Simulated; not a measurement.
**Mn3Cl: a trial structure relaxed**

Aim: relax Mn3Cl from this start, anti-ReO3 type (Pm-3m, No. 221), and see where it ends.

Method: DFT PBE, scalar-relativistic, plane waves, PAW.

## (1) The starting structure

It takes space group Pm-3m (No. 221, cubic). Conventional cell: a = 4.346 Å, b = 4.346 Å, c = 4.346 Å, α = 90.00°, β = 90.00°, γ = 90.00°. Mn (site symmetry 4/mmm) is surrounded by 2 Cl at 2.17 Å. Around Cl (site symmetry m-3m) lie 6 Mn at 2.17 Å.

As a file:

```xyz
4
Lattice="4.3458 0.0000 0.0000 0.0000 4.3458 0.0000 0.0000 0.0000 4.3458" Properties=species:S:1:pos:R:3 pbc="T T T"
Mn    2.1729    0.0000    0.0000
Mn    0.0000    2.1729    0.0000
Mn    0.0000    0.0000    2.1729
Cl    0.0000    0.0000    0.0000
```

## (2) Quick check of gap, pressure and forces

input.yaml reads:

```yaml
crystal:
  lattice:
    - [4.345792357, 0.0, 0.0]
    - [0.0, 4.345792357, 0.0]
    - [0.0, 0.0, 4.345792357]
  atoms:
    - { symbol: Mn, position: [0.5, 0.0, 0.0], spin: 4.0 }
    - { symbol: Mn, position: [0.0, 0.5, 0.0], spin: 4.0 }
    - { symbol: Mn, position: [0.0, 0.0, 0.5], spin: 4.0 }
    - { symbol: Cl, position: [0.0, 0.0, 0.0] }
basis:
  ecutwfc: 420
kpoints:
  mp_grid: { grid: [4, 4, 4] }
hamiltonian:
  xc: pbe
scf:
  occupations: { method: gaussian, width: 0.1 }
  lower_state_search: "off"
output:
  forces: true
  stress: true
  eigenvalues: true
  populations: true
magnetization:
  spin_polarized: true
```

Run with:

```bash
> dft run input.yaml --threads 1 --pin off --max-ram 2560MiB --backend cpu --events-out ev --progress --plain --runs-dir out
```

Standard output:

```text
Warning: RAYON_NUM_THREADS=1 ignored (pool sized by the plan → 1); use --threads N
Engine: dft, x86_64-unknown-linux-gnu
Pseudopotentials: kind: paw
Pseudopotential: Mn, paw, valence charge 15, recommended cutoff 420 eV (normal), Mn.paw
Pseudopotential: Cl, paw, valence charge 7, recommended cutoff 420 eV (normal), Cl.paw
Functional definition: PBE
  parameter kappa = 0.804
  parameter beta = 0.06672455060314922
  exchange = pbe_x(kappa = kappa, mu = beta*pi^2/3)
  correlation = pbe_c(beta = beta)
Crystal: 4 atoms, lattice volume = 82.074 Å³
Basis set: ecut = 420 eV, 1575 PW (Γ), exchange–correlation on 60×60×60 points (8 copies of the dense FFT grid, shifted against one another)
Bands: 39, of which v1, the nominal top of the filled ones, is band 26 counted from 1 (25 counted from 0)
Symmetry: 48 space group operations
Space group: Pm-3m (ITA 221), of the structure as read, at distance tolerance 4.3e-5 Å
Magnetic group: BNS 221.92 (UNI 1594), of the structure as read, at distance tolerance 4.3e-5 Å
k-points: 10 of 64
Non-local potential: Mn, projectors of the file, l = 0: 3, l = 1: 2, l = 2: 3, l = 3: 1
Non-local potential: Cl, projectors of the file, l = 0: 2, l = 1: 2, l = 2: 2
PAW form: soft (Blöchl's): semilocal exchange-correlation on the pseudo side does not see the compensation charge
PAW one-centre angular grid: Mn, 590 points (default); XC on 64 Gauss nodes
PAW one-centre angular grid: Cl, 110 points (default); XC on 64 Gauss nodes
Initial density: superposition of atomic densities (chi_scale 0.1, normalization cell, long waves kept (reshape's long-wave potential 0.01 eV rms))
Starting moments: Σ|m| = 12 μB on 3 of 4 sites
Initial wavefunctions: pseudopotential atomic-orbital guess
Functional: x = pbe(κ = 0.804, μ = 0.2195149727645171), c = pbe(β = 0.06672455060314922)
SCF iter   1: F=—  HF=-12776.610069 eV  |F-HF|=—  |Δ(HF+E_count)|=         —  Δρ=1.04e-1 (↑7.92e-2 ↓1.04e-1)  dr2=2.76e1  dr2_m=3.66e-1  M=10.000 μB ∫|m|=10.260 μB  β_m=0.30  ethr=3.10e-3  ⟨swp⟩=6.3  Hψ=2983  notcnv=0
preconditioner: auto → Resta (q_TF=auto, 2.528 Å⁻¹)  ε∞=8.2  [insulator: Δε(μ)=0.146 eV  Ē_g=8.085 eV  σ=0.100 eV  W_gap=0.65  n_scr=26 (ndim 8)  ℏωp=21.7 eV  f_vac=0.065  D(μ)=4.02/eV (n_scr^D=32)  ε∞_Penn≈8.2]
spin=Collinear: Resta preconditioning applied to the charge; magnetization (m = ρ↑ − ρ↓) channel mixes plain (no charge-response kernel on spin).
SCF iter   2: F=—  HF=-12771.543620 eV  |F-HF|=—  |Δ(HF+E_count)|=    5.07e0  Δρ=3.15e-2 (↑2.92e-2 ↓3.15e-2)  dr2=2.48e0  dr2_m=3.69e-1  M=10.216 μB ∫|m|=10.615 μB  β_m=0.30  ethr=3.10e-3  ⟨swp⟩=3.0  Hψ=1779  notcnv=0  defer=70
Mixer restart at iter 2: flushing history
preconditioner: auto → Kerker (q_TF=auto, 2.528 Å⁻¹)  [metal: Δε(μ)=0.011 eV  Ē_g=8.085 eV  σ=0.100 eV  W_gap=0.06  n_scr=26 (ndim 8)  ℏωp=21.7 eV  f_vac=0.067  D(μ)=4.29/eV (n_scr^D=32)]
spin=Collinear: Kerker preconditioning applied to the charge; magnetization (m = ρ↑ − ρ↓) channel mixes plain (no charge-response kernel on spin).
spin-set hold released at iteration 2 (the charge has settled, or the pull on large starting moments outlasts its swing): the magnetisation degrees of freedom join the quasi-Newton model from the next iteration; the mixer history was flushed
SCF iter   3: F=—  HF=-12771.152220 eV  |F-HF|=—  |Δ(HF+E_count)|=   3.91e-1  Δρ=2.22e-2 (↑2.22e-2 ↓2.08e-2)  dr2=1.12e0  dr2_m=2.02e-1  M=10.175 μB ∫|m|=10.611 μB  β_m=0.63  ethr=3.10e-3  ⟨swp⟩=2.1  Hψ=1134  notcnv=0  defer=64
SCF iter   4: F=—  HF=-12770.893738 eV  |F-HF|=—  |Δ(HF+E_count)|=   2.58e-1  Δρ=6.40e-3 (↑4.23e-3 ↓6.40e-3)  dr2=6.48e-2  dr2_m=5.20e-3  M=9.943 μB ∫|m|=10.536 μB  β_m=0.59  ethr=2.15e-3  ⟨swp⟩=3.0  Hψ=1329  notcnv=0  defer=64
SCF iter   5: F=—  HF=-12770.886414 eV  |F-HF|=—  |Δ(HF+E_count)|=   7.32e-3  Δρ=4.29e-3 (↑4.29e-3 ↓2.62e-3)  dr2=3.08e-2  dr2_m=1.47e-3  M=9.963 μB ∫|m|=10.549 μB  β_m=0.64  ethr=1.25e-4  ⟨swp⟩=2.5  Hψ=1494  notcnv=0  defer=67
SCF iter   6: F=—  HF=-12770.884363 eV  |F-HF|=—  |Δ(HF+E_count)|=   2.05e-3  Δρ=1.39e-3 (↑1.39e-3 ↓1.06e-3)  dr2=4.73e-3  dr2_m=1.56e-4  M=9.934 μB ∫|m|=10.540 μB  β_m=0.70  ethr=5.92e-5  ⟨swp⟩=1.6  Hψ=798  notcnv=0  defer=67
SCF iter   7: F=—  HF=-12770.883858 eV  |F-HF|=—  |Δ(HF+E_count)|=   5.05e-4  Δρ=3.22e-4 (↑2.98e-4 ↓3.22e-4)  dr2=5.71e-4  dr2_m=1.28e-5  M=9.925 μB ∫|m|=10.538 μB  β_m=0.85  ethr=9.09e-6  ⟨swp⟩=1.6  Hψ=771  notcnv=0  defer=67
SCF iter   8: F=—  HF=-12770.883800 eV  |F-HF|=—  |Δ(HF+E_count)|=   5.85e-5  Δρ=1.52e-4 (↑1.52e-4 ↓6.62e-5)  dr2=6.63e-5  dr2_m=2.84e-6  M=9.924 μB ∫|m|=10.538 μB  β_m=0.91  ethr=1.10e-6  ⟨swp⟩=1.4  Hψ=759  notcnv=0  defer=67
SCF iter   9: F=—  HF=-12770.883780 eV  |F-HF|=—  |Δ(HF+E_count)|=   1.97e-5  Δρ=4.95e-5 (↑4.95e-5 ↓3.59e-5)  dr2=1.08e-5  dr2_m=2.15e-7  M=9.924 μB ∫|m|=10.538 μB  β_m=0.96  ethr=1.28e-7  ⟨swp⟩=1.7  Hψ=765  notcnv=0  defer=67
SCF iter  10: F=—  HF=-12770.883784 eV  |F-HF|=—  |Δ(HF+E_count)|=   4.52e-6  Δρ=1.19e-5 (↑1.16e-5 ↓1.19e-5)  dr2=6.13e-7  dr2_m=5.63e-9  M=9.924 μB ∫|m|=10.537 μB  β_m=0.98  ethr=2.09e-8  ⟨swp⟩=2.0  Hψ=808  notcnv=0  defer=67
SCF iter  11: F=-12770.883785 eV  HF=-12770.883785 eV  |F-HF|=3.95e-8  |Δ(HF+E_count)|=   5.32e-7  Δρ=3.77e-6 (↑3.77e-6 ↓3.60e-6)  dr2=3.66e-8  dr2_m=2.00e-9  M=9.924 μB ∫|m|=10.537 μB  ethr=1.92e-10  ⟨swp⟩=10.4  Hψ=3626  notcnv=0
SCF 1 converged in 11 iterations: F = -12770.883785 eV  dr2 = 3.66e-8
SCF converged after 11 iterations
Magnetization: 9.9240 μB (30.9620 up, 21.0380 down)
Absolute magnetization: 10.5366 μB (∫|ρ↑−ρ↓|, with the PAW one-centre terms)
Spin contamination: 0.3143 ħ² per cell (⟨S²⟩ above its minimum at these occupations)
Per-site moments (μB) at R_I (Å): [(3.0796798645728884, 0.89631967363125), (3.07967986457289, 0.89631967363125), (3.07967986457289, 0.89631967363125), (-0.010828789988214836, 0.89631967363125)]
Free energy (F): -12770.883785 eV
Harris-Foulkes:  -12770.883785 eV  (|F-HF|=3.95e-8)
Internal energy: -12770.866583 eV  (E = F + TS)
E sigma→0 (E₀):  -12770.875184 eV
Entropy (-TS):   -0.017202 eV (-4.301 meV/atom)
Fermi energy:    8.973203 eV
--- Per-component energies (eV) ---
  E_band       = -992.726577
  E_kinetic    = 1080.986573
  E_local      = -8231.041594  (includes V_loc(G=0)·N_el)
  E_nonlocal   = 780.537526
  E_hartree    = 3427.173280
  E_xc         = -441.598818
  E_vxc        = -550.004492  (∫ρ·V_xc dr)
  E_paw        = -4580.663536  (= ΣΔE_a)
  E_vpaw       = -927.550551  (= ΣTr[D̂ρ^β])
  E_aug_tail   = 0.000057  (compensation charges beyond the density's cutoff)
  E_ewald      = -4806.260071
  E_smearing   = -0.017202  (= −TS)
  E_closure    = -0.000000  (closes the sum)
  Σ components = -12770.883785   (vs F -12770.883785, Δ=0.00e0)
--- Forces (eV/Å), atoms counted from 1 ---
  atom   1  Mn    -0.00000000    -0.00000000    -0.00000000
  atom   2  Mn     0.00000000    -0.00000000    -0.00000000
  atom   3  Mn     0.00000000     0.00000000    -0.00000000
  atom   4  Cl    -0.00000000     0.00000000     0.00000000
  max |Σ_I F_I| component: 7.36e-29 eV/Å
--- Stress (GPa, compression-positive) ---
        0.600020       0.000000       0.000000
        0.000000       0.600020      -0.000000
        0.000000       0.000000       0.600020
  P = ⅓ Tr σ = 0.6000 GPa (6.000 kbar)
--- Band table (eV; the first three rows and the last of 20) ---
  k-point 0 ↑: bands = ["-71.6771", "-71.6671", "-71.6671", "-40.5063", "-40.5063", "-40.5063", "-40.4889", "-40.4889", "-40.4889", "-40.4050", "-40.4050", "-40.4050", "-11.3924", "0.9630", "0.9630", "0.9630", "4.8322", "5.3682", "5.3682", "5.3682", "6.1588", "6.1588", "6.5212", "6.5212", "7.2143", "7.2143", "7.2143", "7.8277", "7.9014", "7.9014", "7.9014", "9.6318", "12.3614", "12.3614", "13.9287", "13.9287", "13.9287", "18.1220", "18.1220"]
  k-point 1 ↑: bands = ["-71.6758", "-71.6683", "-71.6671", "-40.5029", "-40.5029", "-40.5019", "-40.4901", "-40.4901", "-40.4891", "-40.4111", "-40.4072", "-40.4072", "-11.2702", "0.0347", "0.8491", "0.8491", "5.2673", "5.4217", "5.7093", "5.7093", "6.2507", "6.3669", "6.5529", "7.0460", "7.1517", "7.2026", "7.2026", "7.6728", "7.7835", "7.7835", "7.9017", "9.8477", "11.3032", "12.5314", "14.0890", "14.0890", "15.1398", "16.2572", "16.4998"]
  k-point 2 ↑: bands = ["-71.6738", "-71.6703", "-71.6671", "-40.4981", "-40.4981", "-40.4968", "-40.4926", "-40.4926", "-40.4892", "-40.4179", "-40.4095", "-40.4095", "-11.1415", "-0.6974", "0.7448", "0.7448", "5.4795", "5.9175", "6.0827", "6.0827", "6.2890", "6.4971", "6.7728", "7.0192", "7.0849", "7.2283", "7.2283", "7.4100", "7.5982", "7.5982", "7.9019", "9.4219", "11.6129", "12.8187", "14.1353", "14.1353", "14.9984", "15.9723", "15.9723"]
  k-point 9 ↓: bands = ["-68.0594", "-68.0594", "-68.0594", "-37.3265", "-37.2008", "-37.2008", "-36.8052", "-36.8052", "-36.8052", "-36.7515", "-36.7515", "-36.7515", "-10.5825", "-0.5049", "-0.5049", "-0.5049", "8.4019", "9.1441", "9.1441", "9.1441", "9.2974", "9.2974", "9.2974", "9.5511", "9.5511", "9.5511", "10.9090", "10.9090", "11.1201", "11.1201", "11.1201", "11.9697", "11.9697", "11.9697", "15.1811", "16.4661", "16.4661", "16.4661", "16.4665"]
--- Löwdin populations: 4 sites ---
  site symbol       q [e]    m [muB]
     0     Mn     14.6925     3.4211
     1     Mn     14.6925     3.4211
     2     Mn     14.6925     3.4211
     3     Cl      6.8791     0.0471
  spilling = 0.020063 (of n_electrons = 52.000000)
```

It took 2.4 s on 1 thread of Intel Xeon 6975P-C (Granite Rapids), shared host; peak memory 0.38 GiB.

Site by site:

```tsv
atom	moment in the atom's sphere (μB)	Löwdin electrons
Mn1	3.08	14.69
Mn2	3.08	14.69
Mn3	3.08	14.69
Cl4	-0.01	6.88
```

The Löwdin counts miss 1.04 of the 52 electrons, which the atomic orbitals do not span, so they are no charges.

From the probe: pressure 0.6 GPa, largest force 0.00 eV/Å, gap on this mesh none (metal). By this gap the next run takes a mesh of 10×10×10.

[end of part 1 of 3]
